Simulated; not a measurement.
Born–Oppenheimer molecular dynamics of a periodic cell of 15 atoms, Li3Al4O8 (host LiAlO2, host structure R-3m, one Li atom removed), cell charge -1. It goes on from the last frame of an earlier run, with new velocities.

Theory: DFT r2SCAN, scalar-relativistic, plane waves, PAW. Settings: accuracy low, cutoff 500 eV, k mesh 2x2x2, fermi-dirac smearing 0.05 eV, no spin polarisation.

| Item | Value |
| --- | --- |
| ensemble | NVT, Langevin thermostat |
| time step | 1 fs |
| steps asked | 130 |
| set temperature | 1560 K |
| friction | 0.05 /fs |
| seed | 195475 |

Frames 1 fs apart, positions in Å.

Velocities at 100.0 fs (Å/ps):

```
Li 7.97 -22.65 -12.42
Al 5.22 -9.03 4.64
O 6.02 7.89 18.15
O 7.45 -0.70 -18.22
Li 6.96 6.66 21.65
Al 5.60 4.22 0.51
O 3.85 -1.39 1.51
O 8.47 7.83 2.64
Li -2.15 10.90 -2.86
Al 1.41 -6.49 -2.76
O 5.49 -6.71 -5.66
O -6.02 10.07 12.94
Al -10.26 -5.03 8.95
O -4.85 12.82 1.69
O -3.10 -0.03 -5.93
```

```xyz
15
Lattice="-2.8491 -1.6449 4.7998 2.8491 -1.6449 4.7998 0.0000 3.2899 4.7998" Properties=species:S:1:pos:R:3 time_fs=100.0 energy_less_start_eV=0.859 T=1277
Li 0.251 0.214 0.115
Al -0.159 0.250 7.230
O -0.073 0.303 3.465
O -0.115 0.145 10.873
Li 0.360 -0.911 4.737
Al -0.036 1.923 2.170
O -0.040 -1.593 8.172
O -0.007 1.944 6.300
Li -1.346 1.163 4.299
Al 1.375 -0.541 2.240
O -1.471 1.098 8.127
O 1.265 -0.731 6.324
Al -1.536 -0.588 2.337
O 1.170 0.981 8.197
O -1.495 -0.656 6.217
15
Lattice="-2.8491 -1.6449 4.7998 2.8491 -1.6449 4.7998 0.0000 3.2899 4.7998" Properties=species:S:1:pos:R:3 time_fs=101.0 energy_less_start_eV=0.877 T=1334
Li 0.260 0.193 0.100
Al -0.154 0.242 7.237
O -0.067 0.311 3.482
O -0.107 0.143 10.857
Li 0.368 -0.905 4.759
Al -0.031 1.926 2.171
O -0.037 -1.596 8.174
O -0.001 1.951 6.303
Li -1.349 1.178 4.297
Al 1.375 -0.549 2.238
O -1.465 1.091 8.121
O 1.261 -0.719 6.335
Al -1.547 -0.595 2.345
O 1.164 0.996 8.200
O -1.498 -0.657 6.212
15
Lattice="-2.8491 -1.6449 4.7998 2.8491 -1.6449 4.7998 0.0000 3.2899 4.7998" Properties=species:S:1:pos:R:3 time_fs=102.0 energy_less_start_eV=0.872 T=1402
Li 0.268 0.173 0.078
Al -0.151 0.234 7.245
O -0.062 0.317 3.497
O -0.098 0.140 10.841
Li 0.378 -0.899 4.777
Al -0.026 1.928 2.172
O -0.035 -1.599 8.174
O 0.000 1.957 6.306
Li -1.356 1.199 4.295
Al 1.375 -0.559 2.238
O -1.462 1.084 8.113
O 1.259 -0.704 6.342
Al -1.556 -0.607 2.354
O 1.158 1.010 8.204
O -1.499 -0.660 6.209
15
Lattice="-2.8491 -1.6449 4.7998 2.8491 -1.6449 4.7998 0.0000 3.2899 4.7998" Properties=species:S:1:pos:R:3 time_fs=103.0 energy_less_start_eV=0.883 T=1448
Li 0.274 0.150 0.054
Al -0.146 0.228 7.254
O -0.059 0.322 3.511
O -0.088 0.138 10.822
Li 0.389 -0.889 4.787
Al -0.020 1.932 2.172
O -0.034 -1.602 8.174
O -0.002 1.965 6.307
Li -1.361 1.216 4.295
Al 1.376 -0.570 2.237
O -1.459 1.078 8.103
O 1.256 -0.690 6.348
Al -1.563 -0.621 2.366
O 1.155 1.022 8.209
O -1.499 -0.661 6.207
15
Lattice="-2.8491 -1.6449 4.7998 2.8491 -1.6449 4.7998 0.0000 3.2899 4.7998" Properties=species:S:1:pos:R:3 time_fs=104.0 energy_less_start_eV=0.900 T=1422
Li 0.283 0.125 0.032
Al -0.141 0.221 7.263
O -0.055 0.323 3.525
O -0.080 0.137 10.804
Li 0.399 -0.877 4.792
Al -0.017 1.938 2.171
O -0.034 -1.602 8.176
O -0.007 1.974 6.309
Li -1.363 1.224 4.301
Al 1.378 -0.581 2.235
O -1.457 1.073 8.093
O 1.251 -0.675 6.350
Al -1.570 -0.632 2.381
O 1.153 1.035 8.214
O -1.499 -0.660 6.205
15
Lattice="-2.8491 -1.6449 4.7998 2.8491 -1.6449 4.7998 0.0000 3.2899 4.7998" Properties=species:S:1:pos:R:3 time_fs=105.0 energy_less_start_eV=0.937 T=1315
Li 0.298 0.103 0.015
Al -0.135 0.215 7.271
O -0.051 0.321 3.537
O -0.077 0.136 10.790
Li 0.403 -0.866 4.800
Al -0.017 1.944 2.173
O -0.034 -1.598 8.178
O -0.015 1.982 6.316
Li -1.363 1.222 4.309
Al 1.379 -0.592 2.234
O -1.456 1.066 8.079
O 1.245 -0.660 6.349
Al -1.577 -0.642 2.399
O 1.152 1.050 8.219
O -1.502 -0.659 6.205
15
Lattice="-2.8491 -1.6449 4.7998 2.8491 -1.6449 4.7998 0.0000 3.2899 4.7998" Properties=species:S:1:pos:R:3 time_fs=106.0 energy_less_start_eV=1.042 T=1299
Li 0.317 0.086 0.003
Al -0.131 0.211 7.274
O -0.049 0.319 3.551
O -0.076 0.134 10.780
Li 0.405 -0.857 4.808
Al -0.014 1.951 2.175
O -0.034 -1.593 8.175
O -0.024 1.990 6.328
Li -1.359 1.216 4.313
Al 1.380 -0.602 2.234
O -1.455 1.058 8.068
O 1.237 -0.646 6.346
Al -1.583 -0.651 2.416
O 1.149 1.067 8.223
O -1.507 -0.659 6.204
15
Lattice="-2.8491 -1.6449 4.7998 2.8491 -1.6449 4.7998 0.0000 3.2899 4.7998" Properties=species:S:1:pos:R:3 time_fs=107.0 energy_less_start_eV=1.156 T=1173
Li 0.335 0.075 -0.010
Al -0.127 0.208 7.277
O -0.050 0.320 3.567
O -0.078 0.134 10.774
Li 0.406 -0.849 4.815
Al -0.011 1.958 2.176
O -0.035 -1.587 8.170
O -0.034 1.998 6.341
Li -1.353 1.212 4.317
Al 1.382 -0.613 2.237
O -1.454 1.050 8.064
O 1.228 -0.632 6.343
Al -1.588 -0.658 2.434
O 1.150 1.086 8.224
O -1.511 -0.660 6.202
15
Lattice="-2.8491 -1.6449 4.7998 2.8491 -1.6449 4.7998 0.0000 3.2899 4.7998" Properties=species:S:1:pos:R:3 time_fs=108.0 energy_less_start_eV=1.250 T=1077
Li 0.351 0.064 -0.024
Al -0.124 0.208 7.278
O -0.054 0.322 3.579
O -0.080 0.131 10.770
Li 0.402 -0.840 4.819
Al -0.009 1.965 2.177
O -0.038 -1.582 8.166
O -0.045 2.005 6.352
Li -1.346 1.211 4.325
Al 1.383 -0.626 2.239
O -1.454 1.045 8.064
O 1.219 -0.618 6.341
Al -1.594 -0.663 2.451
O 1.156 1.104 8.223
O -1.515 -0.661 6.199
15
Lattice="-2.8491 -1.6449 4.7998 2.8491 -1.6449 4.7998 0.0000 3.2899 4.7998" Properties=species:S:1:pos:R:3 time_fs=109.0 energy_less_start_eV=1.344 T=956
Li 0.367 0.055 -0.039
Al -0.122 0.209 7.279
O -0.059 0.322 3.586
O -0.083 0.125 10.766
Li 0.396 -0.827 4.821
Al -0.006 1.972 2.178
O -0.041 -1.577 8.164
O -0.054 2.012 6.361
Li -1.339 1.211 4.340
Al 1.381 -0.639 2.241
O -1.456 1.041 8.065
O 1.211 -0.608 6.337
Al -1.601 -0.666 2.467
O 1.164 1.120 8.220
O -1.520 -0.659 6.196
15
Lattice="-2.8491 -1.6449 4.7998 2.8491 -1.6449 4.7998 0.0000 3.2899 4.7998" Properties=species:S:1:pos:R:3 time_fs=110.0 energy_less_start_eV=1.423 T=812
Li 0.383 0.044 -0.053
Al -0.119 0.210 7.279
O -0.062 0.320 3.589
O -0.088 0.117 10.763
Li 0.389 -0.815 4.821
Al -0.003 1.979 2.179
O -0.047 -1.572 8.162
O -0.061 2.019 6.366
Li -1.329 1.208 4.357
Al 1.377 -0.649 2.240
O -1.460 1.040 8.069
O 1.207 -0.599 6.332
Al -1.607 -0.669 2.481
O 1.173 1.135 8.219
O -1.522 -0.653 6.194
15
Lattice="-2.8491 -1.6449 4.7998 2.8491 -1.6449 4.7998 0.0000 3.2899 4.7998" Properties=species:S:1:pos:R:3 time_fs=111.0 energy_less_start_eV=1.475 T=857
Li 0.397 0.030 -0.065
Al -0.115 0.210 7.276
O -0.063 0.319 3.592
O -0.092 0.110 10.760
Li 0.381 -0.808 4.817
Al -0.002 1.984 2.183
O -0.054 -1.567 8.159
O -0.066 2.026 6.369
Li -1.314 1.200 4.376
Al 1.371 -0.659 2.242
O -1.467 1.039 8.072
O 1.203 -0.589 6.326
Al -1.611 -0.671 2.493
O 1.181 1.145 8.217
O -1.522 -0.646 6.192
```

Of the whole run (130 fs, mean temperature of the second half 1465 K): A run of 0.13 ps of so small a system gives no equilibrium averages. Limits of this set-up: coarse k mesh, low accuracy level, charged cell in a uniform background, uncorrected.

Time of the run: 11 min on 1 thread of Intel(R) Xeon(R) 6975P-C (Granite Rapids) (shared host), peak memory 0.66 GiB.
